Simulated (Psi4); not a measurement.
# A workflow on SeSn (SnSe)

Aim: a structure relaxation (r2SCAN-3c/def2-mTZVPP), then vibrational wavenumbers of SeSn (SnSe). Input form: a Python script.

The results are computed with Psi4 1.11.

### 1 The system as given

SeSn: 2 atoms, total charge 0, spin state singlet. As SMILES, `[Se][Sn]`. The shape comes from GFN2-xTB, which is rough for such elements, and wasn't checked as a minimum. The run starts from this shape.

Bond lengths: Se1–Sn2 2.338 Å.

### 2 A geometry optimisation at r2SCAN-3c/def2-mTZVPP (density fitting, core potential) (run 1)

Contents of job.py:

```python
import psi4

psi4.set_memory(1600000000)
psi4.set_num_threads(1)
psi4.core.set_output_file('psi4.out', False)

m = psi4.geometry("""
0 1
Se     0.000000     0.000000     0.000000
Sn     0.000000     0.000000     2.338340
""")

psi4.set_options({
    'reference': 'rks',
    'geom_maxiter': 60,
})

result = psi4.optimize('r2scan-3c')
print(f'total energy {result:.8f} hartree = {result * 27.211386:.5f} eV')
m.save_xyz_file('final.xyz', False)
```

Command:

```sh
$ python job.py
```

psi4.out:

```text
gradient() will perform analytic gradient computation.

   => Loading Basis Set <=

    Name: DEF2-MTZVPP
    Role: ORBITAL
    Keyword: BASIS

    !!!  WARNING: ECP capability is in beta. Please check occupations closely.  !!!

   => R2SCAN3C: Empirical Dispersion <=

        a1 =       0.420000
        a2 =       5.650000
       alp =      16.000000
        s6 =       1.000000
        s8 =       0.000000
        s9 =       2.000000
        ga =       2.000000
        gc =       1.000000
        wf =       6.000000

         ---------------------------------------------------------
                                   SCF
                              RKS Reference
                        1 Threads,   1525 MiB Core
         ---------------------------------------------------------

  ==> Geometry <==

    Molecular point group: c2v
    Full point group: C_inf_v

[... 134 lines left out ...]
 WARNING: Atomic UHF is not converging! Try casting from a smaller basis or call Rob at CCMST.
[... 17 lines left out ...]
   @DF-RKS iter   2: -2612.39179668217275    2.53003e+00   7.89533e-02 ADIIS/DIIS
[... 11 lines left out ...]
  Energy and wave function converged.
[... 59 lines left out ...]
 Dipole Z            :         52.4693177          -51.2719195            1.1973982
[... 241 lines left out ...]
   @DF-RKS iter   3: -2615.97702135473310   -8.93572e-05   3.55303e-05 DIIS
[... 25 lines left out ...]
    DFT Exchange-Correlation Energy =    -105.2909262960543657
[... 166 lines left out ...]
                           Total Energy        Delta E     RMS |[F,P]|
[... 46 lines left out ...]
    Nuclear Repulsion Energy =            168.9521339013854231
[... 98 lines left out ...]
	Measures of convergence in internal coordinates in au.
[... 3 lines left out ...]
	----------------------------------------------------------------------------------------------
	   Step    Total Energy     Delta E     Max Force     RMS Force      Max Disp      RMS Disp
	----------------------------------------------------------------------------------------------
	  Convergence Criteria     1.00e-06 *    3.00e-04 *             o    1.20e-03 *             o
	----------------------------------------------------------------------------------------------
	     3   -2615.97702304   -2.23e-07 *    7.32e-06 *    7.32e-06 o    3.68e-05 *    3.68e-05 o  ~
	----------------------------------------------------------------------------------------------

Next Geometry in Ang
	Fragment 1 (Ang)

	   Se   0.0000000000   0.0000000000  -1.4058112645
	   Sn   0.0000000000   0.0000000000   0.9369899444

    Final optimized geometry and variables:
    Molecular point group: c2v
    Full point group: C_inf_v

    Geometry (in Angstrom), charge = 0, multiplicity = 1:

    SE           0.000000000000     0.000000000000    -1.405821001058
    SN           0.000000000000     0.000000000000     0.936999680995

[set-up sections that repeat, and orbital energies of the middle runs, are left out above]
```

The script printed:

```text
Some dependencies such as QCElemental have not yet finished migration to pydantic v2. If issues are encountered please downgrade pydantic or upgrade QCElemental as appropriate
	Energy ratio indicates iffy step.
	Intrafrag trust radius decreased to   0.25.
Optimizer: Optimization complete!
total energy -2615.97702304 hartree = -71184.36054 eV
```

It took 14 s on 1 thread of AMD EPYC 9R45 (Zen 5), shared host; peak memory 0.44 GiB.

Steps, from the record of the run:

| step | energy from the first frame kept (eV) | largest force (eV/Å) |
| --- | --- | --- |
| 0 | 0.0000 | 0.0995 |
| 1 | -0.0003 | 0.0541 |
| 2 | -0.0003 | 0.0132 |

After the run. Bond lengths: Se1–Sn2 2.343 Å.

### 3 The harmonic vibrations at r2SCAN-3c/def2-mTZVPP (density fitting, core potential) (run 2)

Contents of calc.py:

```python
import psi4

psi4.set_memory('1600 MB')
psi4.set_num_threads(1)
psi4.set_output_file('sesn.out', False)

geom = psi4.geometry("""
0 1
Se     0.000000     0.000000    -0.002689
Sn     0.000000     0.000000     2.340132
""")

psi4.set_options({
    't': 298.15,
    'rotational_symmetry_number': 1,
})

e, wfn = psi4.frequency("R2SCAN-3C", molecule=geom, return_wfn=True)
print('E =', round(e, 9))
print('wavenumbers / cm^-1:', wfn.frequencies().np.round(1))
```

Command:

```sh
$ python calc.py
```

sesn.out:

```text
Psi4 1.11 release

         ----------------------------------------------------------
                                   FINDIF
         ----------------------------------------------------------

[... 214 lines left out ...]
 WARNING: Atomic UHF is not converging! Try casting from a smaller basis or call Rob at CCMST.
[... 69 lines left out ...]
    DFT Exchange-Correlation Energy =    -105.2916058174781995
[... 215 lines left out ...]
   @DF-RKS iter  12: -2615.97702323772182   -6.54836e-11   2.75820e-08 DIIS
[... 177 lines left out ...]
   @DF-RKS iter   4: -2615.13808205840633    5.41113e-01   2.36625e-02 ADIIS/DIIS
[... 49 lines left out ...]
 Dipole Z            :         52.5662868          -51.3617950            1.2044918
[... 131 lines left out ...]
 WARNING: Atomic UHF is not converging! Try casting from a smaller basis or call Rob at CCMST.
[... 44 lines left out ...]
    Nuclear Repulsion Energy =            168.9521087258653438
[... 187 lines left out ...]
   @DF-RKS iter   9: -2615.97702188709172   -1.88835e-05   1.99880e-05 DIIS
[... 168 lines left out ...]
    Translational S                         41.781 [cal/(mol K)]      174.813 [J/(mol K)]       0.06658294 [mEh/K] (mol. weight = 199.8187 [u], P = 101325.00 [Pa])
[... 49 lines left out ...]
  Gibbs free energy, G = H - T * S
    Electronic contrib to G beyond E_e       0.000 [kcal/mol]        0.000 [kJ/mol]       0.00000000 [Eh]
    Translational contrib to G             -10.976 [kcal/mol]      -45.923 [kJ/mol]      -0.01749124 [Eh]
    Rotational contrib to G                 -4.788 [kcal/mol]      -20.035 [kJ/mol]      -0.00763086 [Eh]
    Vibrational contrib to G                 0.335 [kcal/mol]        1.403 [kJ/mol]       0.00053445 [Eh]
  Correction G                             -15.429 [kcal/mol]      -64.555 [kJ/mol]      -0.02458766 [Eh]
  Total G, Gibbs energy at  298.15 [K]                                                -2616.00161070 [Eh]
  *** Absolute Gibbs energy, not a free energy of formation ***

[set-up sections that repeat, and orbital energies of the middle runs, are left out above]
```

Standard output:

```text
Warning: used thermodynamics relations inappropriate for low-frequency modes: ['329.2414']
E = -2615.977023039
wavenumbers / cm^-1: [329.2]
```

Wall time 24 s (1 thread of AMD EPYC 9R45 (Zen 5), shared host); peak memory 0.46 GiB.

### 4 Summary of results

| quantity | value |
| --- | --- |
| run 1, r2SCAN-3c/def2-mTZVPP: total energy at the end | -2615.97702 Eh |
| run 1, r2SCAN-3c/def2-mTZVPP: dipole moment | 3.06 D |
| run 1, r2SCAN-3c/def2-mTZVPP: HOMO energy | -6.38 eV |
| run 1, r2SCAN-3c/def2-mTZVPP: LUMO energy | -3.18 eV |
| run 1, r2SCAN-3c/def2-mTZVPP: HOMO–LUMO gap | 3.20 eV |
| run 1, r2SCAN-3c/def2-mTZVPP: bond length | 2.343 Å |
| run 2, r2SCAN-3c/def2-mTZVPP: harmonic wavenumber | 329 cm⁻¹ |
| run 2, r2SCAN-3c/def2-mTZVPP: zero-point energy | 2.0 kJ/mol |
| run 2, r2SCAN-3c/def2-mTZVPP: ideal-gas entropy at 298.15 K (symmetry number 1 as used) | 61.1 cal/(mol K) |

What this shows: The optimisation (run 1, r2SCAN-3c/def2-mTZVPP) took 3 steps and changed the energy by -0.000 eV. The one mode is real, so the shape is a minimum at this level.
